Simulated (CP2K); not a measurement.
**C2H4F2OSi (SMILES FC1CO[SiH]1F): GFN2-xTB**

Aim: the vertical electron affinity of C2H4F2OSi at GFN2-xTB, from 2 runs. 

The results are computed with CP2K 2026.2.

1 further run of the same task is left out (set aside as unsound or not needed).

### Step 1. The system as given

C2H4F2OSi has 10 atoms, charge 0, and is taken as a singlet. As SMILES, `FC1CO[SiH]1F`. The shape is that of a GFN2-xTB optimisation.

Bond lengths: F1–C2 1.378 Å, C2–C3 1.532 Å, C3–O4 1.439 Å, C2–Si5 1.922 Å, O4–Si5 1.642 Å, Si5–F6 1.603 Å, C2–H7 1.091 Å, C3–H8 1.089 Å, C3–H9 1.090 Å, Si5–H10 1.440 Å. Some angles: F1–C2–C3 113.0°, F1–C2–Si5 118.4°, C3–C2–Si5 83.8°, C2–C3–O4 99.4°, C3–O4–Si5 97.8°, C2–Si5–O4 78.5°, C2–Si5–F6 116.2°, O4–Si5–F6 111.8°, F1–C2–H7 106.4°, C3–C2–H7 114.2°.

### Step 2. A single-point energy at GFN2-xTB

Input file qs.inp:

```
&FORCE_EVAL
  METHOD Quickstep
  &DFT
    CHARGE 0
    MULTIPLICITY 1
    # Quickstep
    &QS
      METHOD XTB
      EPS_DEFAULT 1.0E-10
      &XTB
        GFN_TYPE TBLITE
        &TBLITE
          METHOD GFN2
        &END
        CHECK_ATOMIC_CHARGES F
      &END
    &END
    # isolated system
    &POISSON
      PERIODIC NONE
      POISSON_SOLVER ANALYTIC
    &END
    # SCF settings
    &SCF
      SCF_GUESS ATOMIC
      EPS_SCF 1.0E-07
      MAX_SCF 150
      ADDED_MOS 2
      &DIAGONALIZATION
        ALGORITHM STANDARD
      &END
      &MIXING
        METHOD DIRECT_P_MIXING
        ALPHA 0.4
      &END
      &SMEAR ON
        METHOD FERMI_DIRAC
        ELECTRONIC_TEMPERATURE [K] 300
      &END
    &END
    &PRINT
      &MOMENTS
        PERIODIC F
        REFERENCE COM
        MAX_MOMENT 1
      &END
      &MO ON
        ENERGIES T
        OCCUPATION_NUMBERS T
        NDIGITS 6
        &EACH
          QS_SCF 0
        &END
        ADD_LAST NUMERIC
      &END
      &HIRSHFELD OFF
      &END
    &END
  &END
  &SUBSYS
    &CELL
      ABC [angstrom] 12.5 13.4 13.2
      PERIODIC NONE
    &END
    &COORD
      SCALED T
      F    0.59703600   0.53886306   0.61951553
      C    0.50681840   0.52252201   0.56191174
      C    0.50481120   0.41899291   0.51275417
      O    0.49257360   0.44795410   0.40845038
      Si   0.50606960   0.56886604   0.42409432
      F    0.40141600   0.62850187   0.38855492
      H    0.43852240   0.53785187   0.61101023
      H    0.43800880   0.37149813   0.53463902
      H    0.58020880   0.37932799   0.52261174
      H    0.59858400   0.61631231   0.38048447
    &END
  &END
&END

&GLOBAL
  PROJECT_NAME qs
  RUN_TYPE ENERGY
  PRINT_LEVEL MEDIUM
&END
```

On the command line:

```bash
$ OMP_NUM_THREADS=1 cp2k.psmp -i qs.inp > qs.out 2>&1
```

Log:

```text
CP2K| version string:                                       CP2K version 2026.2
[...]
 GLOBAL| Method name                                                        CP2K
[...]
 GLOBAL| Run type                                                         ENERGY
[...]
                             - Atoms:                                         10
[...]
                             - Spherical basis functions:                     33
[...]
 Number of electrons:                                                         36
[...]
  *** SCF run converged in    20 steps ***
[...]
  Fermi energy:                                                -0.26050942805924
[...]
 TB_DIPOLE| Moment [Debye]          0.15338261       0.30713024      -0.52952718
 TB_DIPOLE| Derivative [a.u.]       0.00000000       0.00000000       0.00000000
[...]
 ENERGY| Total FORCE_EVAL ( QS ) energy [hartree]            -21.657257807219214
[...]
```

Run time: 0.5 s. Hardware: 1 thread of Arm Neoverse N1, shared host; peak memory 0.14 GiB.

### Step 3. The doublet anion at the same level

Input file job.inp:

```
&GLOBAL
   PROJECT_NAME job
   RUN_TYPE ENERGY
   PRINT_LEVEL MEDIUM
&END GLOBAL

&FORCE_EVAL
   METHOD QUICKSTEP
   &DFT
      CHARGE -1
      MULTIPLICITY 2
      UKS T
      # Quickstep
      &QS
         METHOD XTB
         EPS_DEFAULT 1.0E-10
         &XTB
            GFN_TYPE TBLITE
            &TBLITE
               METHOD GFN2
            &END TBLITE
            CHECK_ATOMIC_CHARGES F
         &END XTB
      &END QS
      # cluster boundary conditions
      &POISSON
         PERIODIC NONE
         POISSON_SOLVER ANALYTIC
      &END POISSON
      &SCF
         SCF_GUESS ATOMIC
         EPS_SCF 1.0E-07
         MAX_SCF 150
         ADDED_MOS 2
         &DIAGONALIZATION
            ALGORITHM STANDARD
         &END DIAGONALIZATION
         &MIXING
            METHOD DIRECT_P_MIXING
            ALPHA 0.4
         &END MIXING
         &SMEAR ON
            METHOD FERMI_DIRAC
            ELECTRONIC_TEMPERATURE [K] 300
         &END SMEAR
      &END SCF
      # extra output
      &PRINT
         &MOMENTS
            PERIODIC F
            REFERENCE COM
            MAX_MOMENT 1
         &END MOMENTS
         &MO ON
            ENERGIES T
            OCCUPATION_NUMBERS T
            NDIGITS 6
            &EACH
               QS_SCF 0
            &END EACH
            ADD_LAST NUMERIC
         &END MO
         &HIRSHFELD OFF
         &END HIRSHFELD
      &END PRINT
   &END DFT
   &SUBSYS
      # box in angstrom
      &CELL
         ABC 12.5 13.4 13.2
         PERIODIC NONE
      &END CELL
      &COORD
         SCALED T
         F    0.59703600   0.53886306   0.61951553
         C    0.50681840   0.52252201   0.56191174
         C    0.50481120   0.41899291   0.51275417
         O    0.49257360   0.44795410   0.40845038
         Si   0.50606960   0.56886604   0.42409432
         F    0.40141600   0.62850187   0.38855492
         H    0.43852240   0.53785187   0.61101023
         H    0.43800880   0.37149813   0.53463902
         H    0.58020880   0.37932799   0.52261174
         H    0.59858400   0.61631231   0.38048447
      &END COORD
   &END SUBSYS
&END FORCE_EVAL
```

On the command line:

```bash
$ OMP_NUM_THREADS=1 cp2k.psmp job.inp > job.out
```

Log:

```text
CP2K| version string:                                       CP2K version 2026.2
[...]
 GLOBAL| Method name                                                        CP2K
[...]
 GLOBAL| Run type                                                         ENERGY
[...]
                             - Atoms:                                         10
[...]
                             - Spherical basis functions:                     33
[...]
 Number of electrons:                                                         19
[...]
  *** SCF run converged in    17 steps ***
[...]
  Fermi energy:                                                 0.02737056042877
[...]
 TB_DIPOLE| Moment [Debye]          0.12559858       0.46586993       0.29377628
 TB_DIPOLE| Derivative [a.u.]       0.00000000       0.00000000       0.00000000
[...]
 ENERGY| Total FORCE_EVAL ( QS ) energy [hartree]            -21.762793732684301
[...]
```

Wall time 0.54 s (1 thread of Arm Neoverse N1, shared host); peak memory 0.14 GiB.

### Step 4. Summary of results

At GFN2-xTB:

```
                                                    quantity         value
                             singlet C2H4F2OSi: total energy  -21.65726 Eh
singlet C2H4F2OSi: dipole moment (from atomic charges alone)        0.63 D
                              singlet C2H4F2OSi: HOMO energy     -11.42 eV
                              singlet C2H4F2OSi: LUMO energy      -6.21 eV
                            singlet C2H4F2OSi: HOMO–LUMO gap       5.21 eV
                                 doublet anion: total energy  -21.76279 Eh
           doublet anion: HOMO energy (highest over α and β)       0.46 eV
            doublet anion: LUMO energy (lowest over α and β)       1.03 eV
           vertical electron affinity (to the doublet anion)      2.872 eV
```

A minimal valence basis can't be trusted even for the sign of an electron affinity. xTB total energies overstate such differences by several eV unless an empirical shift is taken off; none is applied here. The dipole (singlet C2H4F2OSi) comes from point charges on the atoms alone, without atomic dipoles, so it is partial. The HOMO (doublet anion) lies at positive energy, 0.46 eV: the electron is unbound at this level or held by a compact basis; values depend on the basis.
